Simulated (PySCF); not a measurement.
# Solver options tried on Se (triplet)

Aim: find out which solver settings change the answer for Se (triplet).

Computed with PySCF 2.14.0. Level: method and basis as typed in the scripts.

1 further run of the same task is left out (it didn't finish).

## (1) The atom

Se (triplet): 1 atom, charge 0, spin multiplicity 3.

## (2) The run that the others are compared with

File input.py:

```python
from pyscf import gto, scf, mp

mol = gto.M(
    atom='Se 0 0 0',
    basis='x2c-svpall',
    charge=0,
    spin=2,
    verbose=4,
)
mf = scf.UHF(mol)
mf = mf.sfx2c1e()
mf.kernel()
mp.MP2(mf, frozen=9).kernel()
mf.dip_moment()
print('orbital energies (hartree):', [e[max(0, n-3):n+3].round(4) for e, n in zip(mf.mo_energy, mol.nelec)])
```

The run is started by

```sh
OMP_NUM_THREADS=1 python input.py
```

The log of this run is left out.

In short: E(SCF) = -2427.656891 Eh, 8 cycles, E(MP2) − E(SCF) = -0.19204 Eh, ⟨S²⟩ = 2.006.

The triplet is typed in the script; nothing here shows that it is the ground state.

## (3) Initial guess core

Run 1 changes initial guess: minao → core.

Edit input.py of step 2 so:

```diff
@@ -11,2 +11,3 @@
 mf = mf.sfx2c1e()
+mf.init_guess = 'core'
 mf.kernel()
```

The run is started by

```sh
OMP_NUM_THREADS=1 python input.py
```

Standard output:

```text
PySCF version 2.14.0

[INPUT] verbose = 4
[INPUT] num. atoms = 1
[INPUT] num. electrons = 34
[INPUT] charge = 0
[INPUT] spin (= nelec alpha-beta = 2S) = 2
[INPUT] symmetry False subgroup None
[INPUT] Mole.unit = angstrom
[INPUT] Symbol           X                Y                Z      unit          X                Y                Z       unit  Magmom
[INPUT]  1 Se     0.000000000000   0.000000000000   0.000000000000 AA    0.000000000000   0.000000000000   0.000000000000 Bohr   0.0

nuclear repulsion = 0
number of shells = 3
number of NR pGTOs = 74
number of NR cGTOs = 32
basis = x2c-svpall
ecp = {}

******** <class 'pyscf.x2c.sfx2c1e.sfX2C1eUHF'> ********
method = sfX2C1eUHF
initial guess = core
damping factor = 0
level_shift factor = 0
DIIS = <class 'pyscf.scf.diis.CDIIS'>
diis_start_cycle = 1
diis_space = 8
diis_damp = 0
SCF conv_tol = 1e-09
SCF conv_tol_grad = None
SCF max_cycles = 50
direct_scf = True
direct_scf_tol = 1e-13
number electrons alpha = 18  beta = 16

******** <class 'pyscf.x2c.sfx2c1e.SpinFreeX2CHelper'> ********
approx = 1e
xuncontract = 1
Set gradient conv threshold to 3.16228e-05
init E= -2427.31713564701
[... the frontier-level lines of each cycle are left out ...]

cycle= 1 E= -2427.64954765601  delta_E= -0.332  |g|= 0.0963  |ddm|= 0.903
cycle= 2 E= -2427.65620538518  delta_E= -0.00666  |g|= 0.0393  |ddm|= 0.146
cycle= 3 E= -2427.6567834209  delta_E= -0.000578  |g|= 0.0144  |ddm|= 0.0398
cycle= 4 E= -2427.65688681286  delta_E= -0.000103  |g|= 0.00209  |ddm|= 0.0186
cycle= 5 E= -2427.65689070982  delta_E= -3.9e-06  |g|= 0.000377  |ddm|= 0.0056
cycle= 6 E= -2427.65689087509  delta_E= -1.65e-07  |g|= 7.47e-05  |ddm|= 0.00151
cycle= 7 E= -2427.65689088327  delta_E= -8.18e-09  |g|= 1.44e-05  |ddm|= 0.000323
cycle= 8 E= -2427.65689088358  delta_E= -3.11e-10  |g|= 1.77e-06  |ddm|= 5.17e-05
Extra cycle  E= -2427.65689088358  delta_E= -4.55e-12  |g|= 7.12e-07  |ddm|= 3.57e-06
converged SCF energy = -2427.65689088358  <S^2> = 2.0064897  2S+1 = 3.0043234

******** <class 'pyscf.mp.ump2.UMP2'> ********
nocc = (np.int64(9), np.int64(7)), nmo = (23, 23)
frozen orbitals 9
E(UMP2) = -2427.8489262781  E_corr = -0.192035394517697
E(SCS-UMP2) = -2427.83303029677  E_corr = -0.176139413186183
E_corr(same-spin) = -0.0626573771942923
E_corr(oppo-spin) = -0.129378017323405
Dipole moment(X, Y, Z, Debye): -0.00000,  0.00000,  0.00000
orbital energies (hartree): [array([-0.4404, -0.4404, -0.379 ,  0.3902,  0.6031,  0.6031]), array([-2.5784, -0.7583, -0.3397,  0.0154,  0.0154,  0.4313])]
```

It took 1.5 s on 1 thread of Arm Neoverse N1, shared host.

Result: E(SCF) = -2427.656891 Eh (no change), 8 cycles, E(MP2) − E(SCF) = -0.19204 Eh, ⟨S²⟩ = 2.006.

## (4) Point-group symmetry on

Run 2 changes point-group symmetry: off → on.

Edit input.py of step 2 so:

```diff
@@ -7,2 +7,3 @@
     spin=2,
+    symmetry=True,
     verbose=4,
```

The run is started by

```sh
OMP_NUM_THREADS=1 python input.py
```

Standard output:

```text
[lines on the frontier levels of each cycle are left out]
[... 7 set-up lines left out, the same as in an earlier log ...]
[INPUT] symmetry True subgroup None
[... 5 set-up lines left out, the same as in an earlier log ...]
point group symmetry = SO3
symmetry origin: [0. 0. 0.]
symmetry axis x: [1. 0. 0.]
symmetry axis y: [0. 1. 0.]
symmetry axis z: [0. 0. 1.]
num. orbitals of irrep s+0 = 5
num. orbitals of irrep p-1 = 4
num. orbitals of irrep p+0 = 4
num. orbitals of irrep p+1 = 4
num. orbitals of irrep d-2 = 3
num. orbitals of irrep d-1 = 3
num. orbitals of irrep d+0 = 3
num. orbitals of irrep d+1 = 3
num. orbitals of irrep d+2 = 3
[... 6 set-up lines left out, the same as in an earlier log ...]
******** <class 'pyscf.x2c.sfx2c1e.sfX2C1eSymAdaptedUHF'> ********
method = sfX2C1eSymAdaptedUHF
initial guess = minao
[... 16 set-up lines left out, the same as in an earlier log ...]
Freeze 0 electrons in irreps []
    34 free electrons in irreps s+0 p-1 p+0 p+1 d-2 d-1 d+0 d+1 d+2
[... 1 set-up line left out, the same as in an earlier log ...]
init E= -2427.31713564701

cycle= 1 E= -2427.649547656  delta_E= -0.332  |g|= 0.0755  |ddm|= 0.903
cycle= 2 E= -2427.65327259673  delta_E= -0.00372  |g|= 0.0339  |ddm|= 0.133
cycle= 3 E= -2427.653541775  delta_E= -0.000269  |g|= 0.0087  |ddm|= 0.0308
cycle= 4 E= -2427.65359163336  delta_E= -4.99e-05  |g|= 0.00233  |ddm|= 0.0169
cycle= 5 E= -2427.65359820167  delta_E= -6.57e-06  |g|= 0.000511  |ddm|= 0.00826
cycle= 6 E= -2427.6535985798  delta_E= -3.78e-07  |g|= 7.16e-05  |ddm|= 0.00234
cycle= 7 E= -2427.65359858694  delta_E= -7.14e-09  |g|= 6.63e-06  |ddm|= 0.000301
cycle= 8 E= -2427.653598587  delta_E= -6e-11  |g|= 9.69e-07  |ddm|= 1.99e-05
Extra cycle  E= -2427.653598587  delta_E= 1.36e-12  |g|= 3.19e-07  |ddm|= 2.23e-06
converged SCF energy = -2427.653598587  <S^2> = 2.0006271  2S+1 = 3.000418

******** <class 'pyscf.mp.ump2.UMP2'> ********
nocc = (np.int64(9), np.int64(7)), nmo = (23, 23)
frozen orbitals 9
E(UMP2) = -2427.84753015527  E_corr = -0.193931568276927
E(SCS-UMP2) = -2427.83186694813  E_corr = -0.178268361136175
E_corr(same-spin) = -0.0628263701493902
E_corr(oppo-spin) = -0.131105198127537
Dipole moment(X, Y, Z, Debye):  0.00000,  0.00000,  0.00000
orbital energies (hartree): [array([-0.4373, -0.4373, -0.3862,  0.3902,  0.6053,  0.6177]), array([-2.5816, -0.7563, -0.3329,  0.0121,  0.0122,  0.431 ])]
```

It took 1.5 s on 1 thread of Arm Neoverse N1, shared host.

Outcome: E(SCF) = -2427.653599 Eh (+0.0896 eV from the base), 8 cycles, E(MP2) − E(SCF) = -0.19393 Eh, ⟨S²⟩ = 2.001.

## (5) Damping 0.95

Run 3 changes damping: none → 0.95.

Edit input.py of step 2 so:

```diff
@@ -11,2 +11,4 @@
 mf = mf.sfx2c1e()
+mf.damp = 0.95
+mf.diis_start_cycle = 8
 mf.kernel()
```

The run is started by

```sh
OMP_NUM_THREADS=1 python input.py
```

Standard output:

```text
[... 22 set-up lines left out, the same as in an earlier log ...]
damping factor = 0.95
[... 2 set-up lines left out, the same as in an earlier log ...]
diis_start_cycle = 8
[... 13 set-up lines left out, the same as in an earlier log ...]
init E= -2427.31713564701
[... the frontier-level lines of each cycle are left out ...]

cycle= 1 E= -2427.64954765601  delta_E= -0.332  |g|= 0.0963  |ddm|= 0.903
cycle= 2 E= -2427.6501645714  delta_E= -0.000617  |g|= 0.0915  |ddm|= 0.00793
cycle= 3 E= -2427.65072287529  delta_E= -0.000558  |g|= 0.0871  |ddm|= 0.00748
cycle= 4 E= -2427.65122898469  delta_E= -0.000506  |g|= 0.083  |ddm|= 0.00706
cycle= 5 E= -2427.65168851022  delta_E= -0.00046  |g|= 0.0792  |ddm|= 0.00667
cycle= 6 E= -2427.65210636995  delta_E= -0.000418  |g|= 0.0756  |ddm|= 0.00631
cycle= 7 E= -2427.6524868856  delta_E= -0.000381  |g|= 0.0722  |ddm|= 0.00597
cycle= 8 E= -2427.65647598276  delta_E= -0.00399  |g|= 0.0273  |ddm|= 0.106
cycle= 9 E= -2427.65683517792  delta_E= -0.000359  |g|= 0.0114  |ddm|= 0.0333
cycle= 10 E= -2427.65688021902  delta_E= -4.5e-05  |g|= 0.00373  |ddm|= 0.00914
cycle= 11 E= -2427.65689075693  delta_E= -1.05e-05  |g|= 0.000307  |ddm|= 0.00839
cycle= 12 E= -2427.65689087833  delta_E= -1.21e-07  |g|= 5.86e-05  |ddm|= 0.00133
cycle= 13 E= -2427.65689088338  delta_E= -5.06e-09  |g|= 1.15e-05  |ddm|= 0.00025
cycle= 14 E= -2427.65689088358  delta_E= -1.98e-10  |g|= 1.29e-06  |ddm|= 4.14e-05
Extra cycle  E= -2427.65689088358  delta_E= -9.09e-13  |g|= 5.09e-07  |ddm|= 2.62e-06
converged SCF energy = -2427.65689088358  <S^2> = 2.0064897  2S+1 = 3.0043234

******** <class 'pyscf.mp.ump2.UMP2'> ********
nocc = (np.int64(9), np.int64(7)), nmo = (23, 23)
frozen orbitals 9
E(UMP2) = -2427.84892628448  E_corr = -0.192035400900418
E(SCS-UMP2) = -2427.83303030288  E_corr = -0.176139419298368
E_corr(same-spin) = -0.0626573789793857
E_corr(oppo-spin) = -0.129378021921033
Dipole moment(X, Y, Z, Debye): -0.00000,  0.00000,  0.00000
orbital energies (hartree): [array([-0.4404, -0.4404, -0.379 ,  0.3902,  0.6031,  0.6031]), array([-2.5784, -0.7583, -0.3397,  0.0154,  0.0154,  0.4313])]
```

Wall time 1.5 s (1 thread of Arm Neoverse N1, shared host).

Result: E(SCF) = -2427.656891 Eh (no change), 14 cycles, E(MP2) − E(SCF) = -0.19204 Eh, ⟨S²⟩ = 2.006.

The script also starts DIIS later, which adds to the count of cycles.

## (6) All runs together

| run | E(SCF) (hartree) | from base (eV) | cycles | gap, α spin (eV) | after the SCF |
| --- | --- | --- | --- | --- | --- |
| base | -2427.656891 | 0 | 8 | 20.93 | MP2 correlation -5.226 eV, core frozen |
| initial guess core | -2427.656891 | 0.0000 | 8 | 20.93 | MP2 correlation -5.226 eV, core frozen |
| point-group symmetry on | -2427.653599 | +0.0896 | 8 | 21.13 | MP2 correlation -5.277 eV, core frozen |
| damping 0.95 | -2427.656891 | 0.0000 | 14 | 20.93 | MP2 correlation -5.226 eV, core frozen |

Wall time on 1 thread of Arm Neoverse N1, shared host, start-up included: base 1.5 s; initial guess core 1.5 s; point-group symmetry on 1.5 s; damping 0.95 1.5 s.

Distance from each run's final energy (log10 hartree) by cycle:

| run | cycle 1 | cycle 2 | cycle 3 | cycle 5 | cycle 8 | cycle 12 |
| --- | --- | --- | --- | --- | --- | --- |
| base | -2.1 | -3.2 | -4.0 | -6.8 | < -11 | done |
| initial guess core | -2.1 | -3.2 | -4.0 | -6.8 | < -11 | done |
| point-group symmetry on | -2.4 | -3.5 | -4.2 | -6.4 | < -11 | done |
| damping 0.95 | -2.1 | -2.2 | -2.2 | -2.3 | -3.4 | -8.3 |

With initial guess core or damping 0.95 the SCF ends at the base energy. PySCF falls back to minao for a guess that it doesn't know or can't read, so that run repeats the base. The base needs 8 cycles and the run with damping 0.95 needs 14.
